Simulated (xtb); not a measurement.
# SnHBr2F (SMILES [F][SnH]([Br])[Br]) at GFN2-xTB

We compute the harmonic vibrations of SnHBr2F. 

Program for the calculation: xtb 6.7.1.

6 further runs of the same task are left out: 6 set aside as unsound or not needed.

## Step 1: Starting point

The species is SnHBr2F (5 atoms), meant as a singlet with charge 0. SMILES: `[F][SnH]([Br])[Br]`. Geometry: optimised at GFN2-xTB.

Bond lengths: F1–Sn2 1.971 Å, Sn2–Br3 2.489 Å, Sn2–Br4 2.489 Å, Sn2–H5 1.753 Å. Angles: F1–Sn2–Br3 104.8°, F1–Sn2–Br4 104.8°, Br3–Sn2–Br4 109.7°, F1–Sn2–H5 102.9°, Br3–Sn2–H5 116.5°, Br4–Sn2–H5 116.5°.

## Step 2: The harmonic vibrations at GFN2-xTB

xtb.inp reads:

```
$chrg 0
$spin 0
$hess
   step=0.005
$end
```

coord reads:

```
$coord
     -1.476291843080      0.195945701862      3.276293771309  f
      0.237141731379      0.240807800061     -0.030160028949  sn
      2.371077163090     -3.940834860295     -0.332629592457  br
     -3.246209331405      0.471184311914     -3.183678293941  br
      2.208579613634      2.894191148909      0.191750509866  h
$end
```

Started as:

```
xtb coord --gfn 2 -I xtb.inp --hess | tee xtb.out
```

Output:

```text
* xtb version 6.7.1
[...]
          :  # basis functions                  35          :
[...]
          :  # electrons                        26          :
[...]
          :  Hamiltonian                  GFN2-xTB          :
[...]
          :  net charge                          0          :
          :  unpaired electrons                  0          :
[...]
   *** convergence criteria satisfied after 18 iterations ***
[...]
         ::                     SUMMARY                     ::
         :::::::::::::::::::::::::::::::::::::::::::::::::::::
         :: total energy             -15.621018803983 Eh    ::
         :: gradient norm              0.000007547140 Eh/a0 ::
         :: HOMO-LUMO gap              2.387696011065 eV    ::
         ::.................................................::
         :: SCC energy               -15.628437989607 Eh    ::
         :: -> isotropic ES            0.003772296123 Eh    ::
         :: -> anisotropic ES          0.001665698739 Eh    ::
         :: -> anisotropic XC         -0.005339394412 Eh    ::
         :: -> dispersion             -0.004213111639 Eh    ::
         :: repulsion energy           0.007419185624 Eh    ::
         :: add. restraining           0.000000000000 Eh    ::
         :: total charge               0.000000000000 e     ::
         :::::::::::::::::::::::::::::::::::::::::::::::::::::
[...]
        13        2.0000           -0.4564835             -12.4215 (HOMO)
        14                         -0.3687372             -10.0338 (LUMO)
[...]
     #   Z          covCN         q      C6AA      α(0)
     1   9 f        0.706    -0.315    12.507     4.176
     2  50 sn       3.283     0.469   331.980    34.345
     3  35 br       0.833    -0.108   187.752    22.092
     4  35 br       0.833    -0.108   187.752    22.092
     5   1 h        0.910     0.062     2.176     2.307
[...]
     #   Z sym  total        # sym  WBO       # sym  WBO       # sym  WBO
 ---------------------------------------------------------------------------
     1   9 f    1.145 --     2 sn   0.828     5 h    0.125
     2  50 sn   3.021 --     3 br   0.859     4 br   0.859     1 f    0.828
                             5 h    0.476
     3  35 br   1.315 --     2 sn   0.859     5 h    0.198     4 br   0.162
     4  35 br   1.315 --     2 sn   0.859     5 h    0.198     3 br   0.162
     5   1 h    0.996 --     2 sn   0.476     3 br   0.198     4 br   0.198
                             1 f    0.125
 ---------------------------------------------------------------------------
[...]
molecular dipole:
                 x           y           z       tot (Debye)
 q only:        0.809       0.607      -0.654
   full:        1.022       1.201      -0.156       4.029
molecular quadrupole (traceless):
[...]
 projected vibrational frequencies (cm⁻¹)
eigval :       -0.00    -0.00     0.00     0.00     0.00     0.00
eigval :       59.22    94.90   100.63   194.54   240.02   369.78
eigval :      380.68   398.10  1233.92
 reduced masses (amu)
   1: 78.05   2: 77.40   3: 90.90   4: 91.49   5: 83.48   6: 70.38   7: 86.30   8: 55.20
   9: 31.27  10: 88.05  11: 94.15  12:  8.36  13:  7.10  14: 30.78  15:  2.67
 IR intensities (km·mol⁻¹)
   1:  0.05   2:  0.82   3:  0.06   4:  0.03   5:  0.35   6:  2.40   7:  4.32   8: 19.38
[...]
         ::                  THERMODYNAMIC                  ::
         :::::::::::::::::::::::::::::::::::::::::::::::::::::
         :: total free energy         -15.649328599633 Eh   ::
         ::.................................................::
         :: total energy              -15.621018804002 Eh   ::
         :: zero point energy           0.006998067307 Eh   ::
         :: G(RRHO) w/o ZPVE           -0.035307862937 Eh   ::
         :: G(RRHO) contrib.           -0.028309795630 Eh   ::
         :::::::::::::::::::::::::::::::::::::::::::::::::::::
[...]
          | TOTAL ENERGY              -15.621018804002 Eh   |
          | TOTAL ENTHALPY            -15.605885856045 Eh   |
          | TOTAL FREE ENERGY         -15.649328599633 Eh   |
          | GRADIENT NORM               0.000007434082 Eh/α |
[...]
```

Standard error:

```text
normal termination of xtb
```

It also wrote vibspectrum:

```text
$vibrational spectrum
#  mode     symmetry     wave number   IR intensity    selection rules
#                         cm**(-1)      (km*mol⁻¹)        IR
     1                      -0.00         0.00000          -
     2                      -0.00         0.00000          -
     3                       0.00         0.00000          -
     4                       0.00         0.00000          -
     5                       0.00         0.00000          -
     6                       0.00         0.00000          -
     7        a             59.22         4.32453         YES
     8        a             94.90        19.38474         YES
     9        a            100.63        14.16059         YES
    10        a            194.54         2.73226         YES
    11        a            240.02         1.05719         YES
    12        a            369.78         5.27955         YES
    13        a            380.68       204.01737         YES
    14        a            398.10       118.50506         YES
    15        a           1233.92       211.23362         YES
$end
```

Run time: 0.45 s. Hardware: 1 thread of Intel Xeon at 2.50GHz (Skylake/Cascade Lake), shared host.

## Step 3: Results

At GFN2-xTB:

| quantity | value |
| --- | --- |
| total energy | -15.62102 Eh |
| dipole moment | 4.03 D |
| HOMO energy | -12.42 eV |
| LUMO energy | -10.03 eV |
| HOMO–LUMO gap | 2.39 eV |
| dispersion energy | -11.06 kJ/mol |
| mean polarisability (D4 model) | 85.0 bohr³ |
| lowest harmonic wavenumber | 59 cm⁻¹ |
| highest harmonic wavenumber | 1234 cm⁻¹ |
| zero-point energy | 18.4 kJ/mol |

**Reading.** All 9 modes are real, so the shape is a minimum at this level.
